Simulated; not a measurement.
# ThPdGe (BaPtSb type): from the first guess to the electronic structure, part 2 of 3

What volume does ThPdGe (BaPtSb type) take, and is it a metal or an insulator at this level? The pressure is brought towards zero step by step, and the electronic structure follows. The start comes from a prototype table, not from a measured structure.

DFT PBEsol, scalar-relativistic, plane waves, PAW. The steps go on from the part before.

## 5. Stepping to 21.258 Å³/atom, shape and atoms relaxed (PBEsol, 6×6×4 mesh)

Input file input.yaml:

```yaml
crystal:
  lattice:
    - [4.4278983799, 0.0, 0.0]
    - [-2.21394919, 3.8346724824, 0.0]
    - [0.0, 0.0, 3.7558889686]
  atoms:
    - { symbol: Th, position: [0.0, 0.0, 0.0] }
    - { symbol: Pd, position: [0.6666666667, 0.3333333333, 0.5] }
    - { symbol: Ge, position: [0.3333333333, 0.6666666667, 0.5] }
basis:
  ecutwfc: 420
  ecutrho_ratio: 4
kpoints:
  mp_grid: { grid: [6, 6, 4] }
hamiltonian:
  xc: pbesol
scf:
  occupations: { method: gaussian, width: 0.05 }
output:
  forces: true
  stress: true
  eigenvalues: true
relax:
  f_tol: 0.04
  max_steps: 40
  cell: { stress_tol: 0.4, fix: [volume] }
```

The program printed:

```text
Warning: RAYON_NUM_THREADS=4 ignored (pool sized by the plan → 4); use --threads N
Engine: dft, aarch64-unknown-linux-gnu
Pseudopotentials: kind: paw
Pseudopotential: Th, paw, valence charge 12, recommended cutoff 420 eV (normal), Th.paw
Pseudopotential: Pd, paw, valence charge 18, recommended cutoff 420 eV (normal), Pd.paw
Pseudopotential: Ge, paw, valence charge 14, recommended cutoff 420 eV (normal), Ge.paw
Functional definition: PBEsol
  exchange = pbesol_x
  correlation = pbesol_c
Crystal: 3 atoms, lattice volume = 63.773 Å³
Basis set: ecut = 420 eV, 1255 PW (Γ), exchange–correlation on 60×60×54 points (8 copies of the dense FFT grid, shifted against one another)
Bands: 27, of which v1, the nominal top of the filled ones, is band 22 counted from 1 (21 counted from 0)
Symmetry: 12 space group operations
Space group: P-6m2 (ITA 187), of the structure as read, at distance tolerance 4.0e-5 Å
k-points: 21 of 144 (time reversal used)
Non-local potential: Th, projectors of the file, l = 0: 3, l = 1: 2, l = 2: 2, l = 3: 3
Non-local potential: Pd, projectors of the file, l = 0: 2, l = 1: 2, l = 2: 2, l = 3: 1
Non-local potential: Ge, projectors of the file, l = 0: 2, l = 1: 2, l = 2: 3, l = 3: 1
PAW form: soft (Blöchl's): semilocal exchange-correlation on the pseudo side does not see the compensation charge
PAW frozen core: Th, regenerated for the run's functional, and the local potential with it (the file was generated under x = pbe(κ = 0.804, μ = 0.2195149727645171), c = pbe(β = 0.06672455060314922))
PAW frozen core: Pd, regenerated for the run's functional, and the local potential with it (the file was generated under x = pbe(κ = 0.804, μ = 0.2195149727645171), c = pbe(β = 0.06672455060314922))
PAW frozen core: Ge, regenerated for the run's functional, and the local potential with it (the file was generated under x = pbe(κ = 0.804, μ = 0.2195149727645171), c = pbe(β = 0.06672455060314922))
PAW one-centre angular grid: Th, 590 points (default); XC on 64 Gauss nodes
PAW one-centre angular grid: Pd, 590 points (default); XC on 64 Gauss nodes
PAW one-centre angular grid: Ge, 590 points (default); XC on 64 Gauss nodes
Initial density: superposition of atomic densities (neutral atoms: chi_scale 0, normalization atom), corrected by the library's trained network
Initial wavefunctions: pseudopotential atomic-orbital guess
Functional: x = pbesol(κ = 0.804, μ = 0.12345679012345678), c = pbesol(β = 0.046)
SCF iter   1: F=—  HF=-24219.181403 eV  |F-HF|=—  |Δ(HF+E_count)|=         —  Δρ=8.25e-3  dr2=4.77e-2  ethr=1.77e-3  ⟨swp⟩=4.3  Hψ=2143  notcnv=0
preconditioner: auto → Resta (q_TF=auto, 2.565 Å⁻¹)  ε∞=4.9  [insulator: Δε(μ)=0.068 eV  Ē_g=13.674 eV  σ=0.050 eV  W_gap=0.53  n_scr=20 (ndim 8)  ℏωp=27.1 eV  f_vac=0.000  D(μ)=0.73/eV (n_scr^D=0)  ε∞_Penn≈4.9]
SCF iter   2: F=—  HF=-24219.173561 eV  |F-HF|=—  |Δ(HF+E_count)|=   7.84e-3  Δρ=2.94e-3  dr2=5.20e-3  ethr=1.08e-4  ⟨swp⟩=2.0  Hψ=909  notcnv=0  defer=2
SCF iter   3: F=—  HF=-24219.172575 eV  |F-HF|=—  |Δ(HF+E_count)|=   9.87e-4  Δρ=1.21e-3  dr2=9.52e-4  ethr=1.18e-5  ⟨swp⟩=2.4  Hψ=829  notcnv=0  defer=2
SCF iter   4: F=—  HF=-24219.172398 eV  |F-HF|=—  |Δ(HF+E_count)|=   1.76e-4  Δρ=2.56e-4  dr2=3.27e-5  ethr=2.16e-6  ⟨swp⟩=2.0  Hψ=905  notcnv=0  defer=2
SCF iter   5: F=—  HF=-24219.172332 eV  |F-HF|=—  |Δ(HF+E_count)|=   6.63e-5  Δρ=9.52e-5  dr2=4.11e-6  ethr=7.43e-8  ⟨swp⟩=2.0  Hψ=901  notcnv=0  defer=2
SCF iter   6: F=—  HF=-24219.172332 eV  |F-HF|=—  |Δ(HF+E_count)|=   7.28e-9  Δρ=1.61e-5  dr2=1.32e-7  ethr=9.34e-9  ⟨swp⟩=2.1  Hψ=659  notcnv=0  defer=2
SCF iter   7: F=-24219.172332 eV  HF=-24219.172332 eV  |F-HF|=7.08e-9  |Δ(HF+E_count)|=   2.24e-8  Δρ=3.15e-6  dr2=6.73e-9  ethr=2.27e-10  ⟨swp⟩=7.7  Hψ=2354  notcnv=0
SCF 1 converged in 7 iterations: F = -24219.172332 eV  dr2 = 6.73e-9
relax step   1: F+E_penalty+E_count = -24219.17233190 eV  Δ(F+E_penalty+E_count) = +0.000e0 eV  max|allowed force component| = 1.110e-16 eV/Å  Δτ_max = 0.0000 Å  P = -2.339 GPa  Ω = 63.773 Å³  fix = [volume]  reactions: volume -2.339 GPa  (7 SCF iters, dr2 threshold 1.00e-7 eV, accepted)
[... 12 lines left out ...]
relax step   2: F+E_penalty+E_count = -24219.17776058 eV  Δ(F+E_penalty+E_count) = -5.429e-3 eV  max|allowed force component| = 1.789e-16 eV/Å  Δτ_max = 0.0000 Å  P = -2.979 GPa  Ω = 63.773 Å³  energy of the carried Pulay correction = -1.462e-5 eV  fix = [volume]  reactions: volume -2.979 GPa  (6 SCF iters, dr2 threshold 3.00e-7 eV, accepted)
[... 11 lines left out ...]
relax step   3: F+E_penalty+E_count = -24219.17830847 eV  Δ(F+E_penalty+E_count) = -5.479e-4 eV  max|allowed force component| = 1.419e-16 eV/Å  Δτ_max = 0.0000 Å  P = -2.832 GPa  Ω = 63.773 Å³  energy of the carried Pulay correction = -1.118e-5 eV  fix = [volume]  reactions: volume -2.832 GPa  (6 SCF iters, dr2 threshold 3.00e-7 eV, accepted)
[... 17 lines left out ...]
relax step   4: F+E_penalty+E_count = -24219.17831868 eV  Δ(F+E_penalty+E_count) = -1.021e-5 eV  max|allowed force component| = 1.295e-16 eV/Å  Δτ_max = 0.0000 Å  P = -2.832 GPa  Ω = 63.773 Å³  fix = [volume]  reactions: volume -2.832 GPa  stress off target by 1.17e-2 GPa on what of the cell is left free  SCF on the basis re-selected at this cell (its energy is not comparable with the rows above)  (8 SCF iters)
basis re-selected at this cell: Δ(F+E_penalty+E_count) = -1.021e-5 eV, ΔP = +0.000 GPa vs the last step (what re-selecting the basis moved, of the pressure what is left beyond the Pulay correction that the steps carried, after the strain that the cell walked since its last selection, with what the two solves' SCF thresholds leave and, on support functions, any second-order correction that the steps lacked; it is no measure of the basis error at this ecutwfc). The dense FFT grid was sized anew with the basis: this SCF ran on 30×30×25 points, the steps before it on 30×30×27, so part of this shift can come from that change (see relax.cell in the input reference). This SCF's stress stands 1.17e-2 GPa from its target on what of the cell is left free (relax.cell.stress_tol is 4.00e-1 GPa) and its largest allowed force component is 1.30e-16 eV/Å (relax.f_tol is 4.00e-2 eV/Å): within both
SCF converged after 8 iterations
Free energy (F): -24219.178319 eV
Harris-Foulkes:  -24219.178319 eV  (|F-HF|=3.64e-12)
Internal energy: -24219.176718 eV  (E = F + TS)
E sigma→0 (E₀):  -24219.177518 eV
Entropy (-TS):   -0.001601 eV (-0.534 meV/atom)
Fermi energy:    15.677915 eV
--- Per-component energies (eV) ---
  E_band       = -268.323809
  E_kinetic    = 852.085306
  E_local      = -5010.334371  (includes V_loc(G=0)·N_el)
  E_nonlocal   = 796.825450
  E_hartree    = 2119.801018
  E_xc         = -630.777574
  E_vxc        = -456.484531  (∫ρ·V_xc dr)
  E_paw        = -17537.149680  (= ΣΔE_a)
  E_vpaw       = -690.018152  (= ΣTr[D̂ρ^β])
  E_aug_tail   = 0.000454  (compensation charges beyond the density's cutoff)
  E_ewald      = -4810.985109
  E_core_change = 1.357789  (= ΣΔE_core)
  E_smearing   = -0.001601  (= −TS)
  E_closure    = 0.000000  (closes the sum)
  Σ components = -24219.178319   (vs F -24219.178319, Δ=0.00e0)
--- Forces (eV/Å), atoms counted from 1 ---
  atom   1  Th     0.00000000     0.00000000     0.00000000
  atom   2  Pd     0.00000000     0.00000000     0.00000000
  atom   3  Ge    -0.00000000    -0.00000000    -0.00000000
  max |Σ_I F_I| component: 1.85e-16 eV/Å
--- Stress (GPa, compression-positive) ---
       -2.826237       0.000000      -0.000000
        0.000000      -2.826237       0.000000
       -0.000000       0.000000      -2.843845
  P = ⅓ Tr σ = -2.8321 GPa (-28.321 kbar)
--- Band table (eV; the first three rows and the last of 21) ---
  k-point 0: bands = ["-69.0715", "-34.8535", "-34.8535", "-34.7535", "-23.8097", "-8.2592", "-8.2493", "-8.2493", "-8.2313", "-8.2313", "-1.6466", "-1.6466", "-1.3338", "5.7865", "11.3250", "11.3250", "11.5733", "12.5096", "12.5096", "14.8471", "14.8904", "14.8904", "16.4846", "17.0355", "17.6556", "17.6556", "18.1708"]
[... 3 lines left out ...]
--- Relaxed structure (3 steps of the walk, 3 accepted, 1 SCFs on fresh bases) ---
  F+E_penalty+E_count = -24219.17831868 eV   max|allowed force component| = 1.295e-16 eV/Å   (the final SCF, on the basis selected at the relaxed cell)
  cell:  # Å, volume = 63.7733 Å³
    - [4.4572141811317465, 2.9058577557046253e-11, 5.691944289158377e-34]
    - [-2.228607090591039, 3.860060710953818, -2.2298011006947134e-34]
    - [4.8280942630656515e-34, 6.035117828832064e-35, 3.706645295438378]
  atoms:
    - { symbol: Th, position: [-1.7929346987247265e-34, 7.142983860939404e-34, -8.236092143148846e-84] }
    - { symbol: Pd, position: [0.6666666666666667, 0.3333333333333333, 0.49999999999999994] }
    - { symbol: Ge, position: [0.33333333333333337, 0.6666666666666666, 0.49999999999999994] }
```

It took 10 s on 4 threads of an Arm CPU, shared host; peak memory 0.5 GiB.

The steps of the relaxation:

```
step  energy from step 1 (meV/atom)  largest force component (eV/Å)  pressure (GPa)  volume (Å³/atom)
   1                            0.0                           0.000           -2.34            21.258
   2                           -1.8                           0.000           -2.98            21.258
   3                           -2.0                           0.000           -2.83            21.258
   4                           -2.0                           0.000           -2.83            21.258
```

Step 1 is the start. Step 4 repeats the geometry before it on a plane-wave basis chosen anew for the final cell, which leaves the energy as it was.

This gives: volume 21.258 Å³/atom, pressure -2.83 GPa, a metal on this mesh.

## 6. Stepping to 20.750 Å³/atom, shape and atoms relaxed (PBEsol, 6×6×4 mesh)

Changes to input.yaml since step 5:

```diff
@@ -2,5 +2,5 @@
   lattice:
-    - [4.4278983799, 0.0, 0.0]
-    - [-2.21394919, 3.8346724824, 0.0]
-    - [0.0, 0.0, 3.7558889686]
+    - [4.4214368846, 0.0, 0.0]
+    - [-2.2107184423, 3.8290766633, 0.0]
+    - [0.0, 0.0, 3.6768926871]
   atoms:
@@ -23,4 +23,4 @@
 relax:
-  f_tol: 0.04
+  f_tol: 0.01
   max_steps: 40
-  cell: { stress_tol: 0.4, fix: [volume] }
+  cell: { stress_tol: 0.1, fix: [volume] }
```

The program printed, shortened:

```text
Warning: RAYON_NUM_THREADS=4 ignored (pool sized by the plan → 4); use --threads N
[...]
[... 5 set-up lines as earlier in the session ...]
[...]
Crystal: 3 atoms, lattice volume = 62.250 Å³
[...]
  F+E_penalty+E_count = -24219.19196663 eV   max|allowed force component| = 2.282e-16 eV/Å   (the final SCF, on the basis selected at the relaxed cell)
  cell:  # Å, volume = 62.2499 Å³
    - [4.432960257894406, 1.1459257926454673e-33, 0.0]
    - [-2.216480128947203, 3.8390561973033717, 0.0]
    - [0.0, 0.0, 3.6578015451294283]
  atoms:
    - { symbol: Th, position: [1.023378457946056e-34, 6.915906643803204e-35, 0.0] }
    - { symbol: Pd, position: [0.6666666666666665, 0.33333333333333337, 0.5] }
    - { symbol: Ge, position: [0.33333333333333337, 0.6666666666666667, 0.5] }
```

It took 9.6 s on 4 threads of an Arm CPU, shared host; peak memory 0.5 GiB.

How the relaxation went:

```
step  energy from step 1 (meV/atom)  largest force component (eV/Å)  pressure (GPa)  volume (Å³/atom)
   1                            0.0                           0.000            0.24            20.750
   2                           -0.3                           0.000           -0.05            20.750
   3                           -0.3                           0.000            0.03            20.750
   4                           -0.3                           0.000            0.03            20.750
```

Step 1 is the start. Step 4 repeats the geometry before it on a plane-wave basis chosen anew for the final cell, which leaves the energy as it was. The run keeps the 12 symmetry operations that it found, so it can't reach a distortion that breaks them.

Result: volume 20.750 Å³/atom, pressure 0.03 GPa, a metal on this mesh.

## 7. The same volume on a finer mesh, shape and atoms relaxed

Changes to input.yaml since step 6:

```diff
@@ -2,5 +2,5 @@
   lattice:
-    - [4.4214368846, 0.0, 0.0]
-    - [-2.2107184423, 3.8290766633, 0.0]
-    - [0.0, 0.0, 3.6768926871]
+    - [4.4329602579, 0.0, 0.0]
+    - [-2.2164801289, 3.8390561973, 0.0]
+    - [0.0, 0.0, 3.6578015451]
   atoms:
@@ -13,3 +13,3 @@
 kpoints:
-  mp_grid: { grid: [6, 6, 4] }
+  mp_grid: { grid: [8, 8, 8] }
 hamiltonian:
```

The program printed, shortened:

```text
Warning: RAYON_NUM_THREADS=4 ignored (pool sized by the plan → 4); use --threads N
[...]
[... 5 set-up lines as earlier in the session ...]
[...]
Crystal: 3 atoms, lattice volume = 62.250 Å³
[...]
  F+E_penalty+E_count = -24219.12351554 eV   max|allowed force component| = 1.110e-16 eV/Å   (the final SCF, on the basis selected at the relaxed cell)
  cell:  # Å, volume = 62.2499 Å³
    - [4.410249739408997, -2.871945184158818e-11, 0.0]
    - [-2.205124869679626, 3.819388311376251, 0.0]
    - [0.0, 0.0, 3.6955701341324487]
  atoms:
    - { symbol: Th, position: [-4.52322238055664e-35, 1.895188549344941e-34, 0.0] }
    - { symbol: Pd, position: [0.6666666666666666, 0.3333333333333333, 0.5] }
    - { symbol: Ge, position: [0.3333333333333333, 0.6666666666666665, 0.5] }
```

Wall time 21 s (4 threads of an Arm CPU, shared host); peak memory 0.55 GiB.

The steps of the relaxation:

```
step  energy from step 1 (meV/atom)  largest force component (eV/Å)  pressure (GPa)  volume (Å³/atom)
   1                            0.0                           0.000           -0.01            20.750
   2                           -0.7                           0.000            0.34            20.750
   3                           -0.7                           0.000            0.43            20.750
   4                           -0.7                           0.000            0.44            20.750
```

Step 1 is the start. Step 4 repeats the geometry before it on a plane-wave basis chosen anew for the final cell, which leaves the energy as it was.

This gives: volume 20.750 Å³/atom, pressure 0.44 GPa, a metal on this mesh.

## 8. Volume 20.810 Å³/atom, shape and atoms relaxed

Changes to input.yaml since step 7:

```diff
@@ -2,5 +2,5 @@
   lattice:
-    - [4.4329602579, 0.0, 0.0]
-    - [-2.2164801289, 3.8390561973, 0.0]
-    - [0.0, 0.0, 3.6578015451]
+    - [4.4145167347, 0.0, 0.0]
+    - [-2.2072583673, 3.8230836377, 0.0]
+    - [0.0, 0.0, 3.6991456641]
   atoms:
```

The program printed, shortened:

```text
Warning: RAYON_NUM_THREADS=4 ignored (pool sized by the plan → 4); use --threads N
[...]
[... 5 set-up lines as earlier in the session ...]
[...]
Crystal: 3 atoms, lattice volume = 62.431 Å³
[...]
  F+E_penalty+E_count = -24219.12378809 eV   max|allowed force component| = 1.480e-16 eV/Å   (the final SCF, on the basis selected at the relaxed cell)
  cell:  # Å, volume = 62.4307 Å³
    - [4.414516734710549, -2.8867606501546764e-11, 0.0]
    - [-2.2072583673302746, 3.8230836377052984, 0.0]
    - [0.0, 0.0, 3.6991456641]
  atoms:
    - { symbol: Th, position: [0.0, 0.0, 0.0] }
    - { symbol: Pd, position: [0.6666666666666665, 0.33333333333333326, 0.49999999999999994] }
    - { symbol: Ge, position: [0.33333333333333326, 0.6666666666666665, 0.49999999999999994] }
```

Wall time 11 s (4 threads of an Arm CPU, shared host); peak memory 0.54 GiB.

How the relaxation went:

```
step  energy from step 1 (meV/atom)  largest force component (eV/Å)  pressure (GPa)  volume (Å³/atom)
   1                            0.0                           0.000            0.05            20.810
   2                            0.0                           0.000            0.05            20.810
```

Step 1 is the start. Step 2 repeats the geometry before it on a plane-wave basis chosen anew for the final cell, which leaves the energy as it was. The run keeps the 12 symmetry operations that it found, so it can't reach a distortion that breaks them.

Read off: volume 20.810 Å³/atom, pressure 0.05 GPa, no gap.

## 9. The way to zero pressure

```
step   level   mesh       relaxed  volume (Å³/atom)  pressure (GPa)
   2  PBEsol  6×6×4       nothing            23.554           -7.45
   3  PBEsol  6×6×4  shape, atoms            23.554          -11.07
   4  PBEsol  6×6×4  shape, atoms            22.377           -7.91
   5  PBEsol  6×6×4  shape, atoms            21.258           -2.83
   6  PBEsol  6×6×4  shape, atoms            20.750            0.03
   7  PBEsol  8×8×8  shape, atoms            20.750            0.44
   8  PBEsol  8×8×8  shape, atoms            20.810            0.05
```

The cell before and after:

| cell as typed | before | after | change |
| --- | --- | --- | --- |
| a (Å) | 4.231 | 4.415 | +4.3 % |
| b (Å) | 4.231 | 4.415 | +4.3 % |
| c (Å) | 4.557 | 3.699 | -18.8 % |
| volume (Å³/atom) | 23.554 | 20.810 | -11.6 % |
| shortest distance (Å) | 2.443 | 2.549 | +4.3 % |
| space group | P-6m2 | P-6m2 | same |

[end of part 2 of 3]
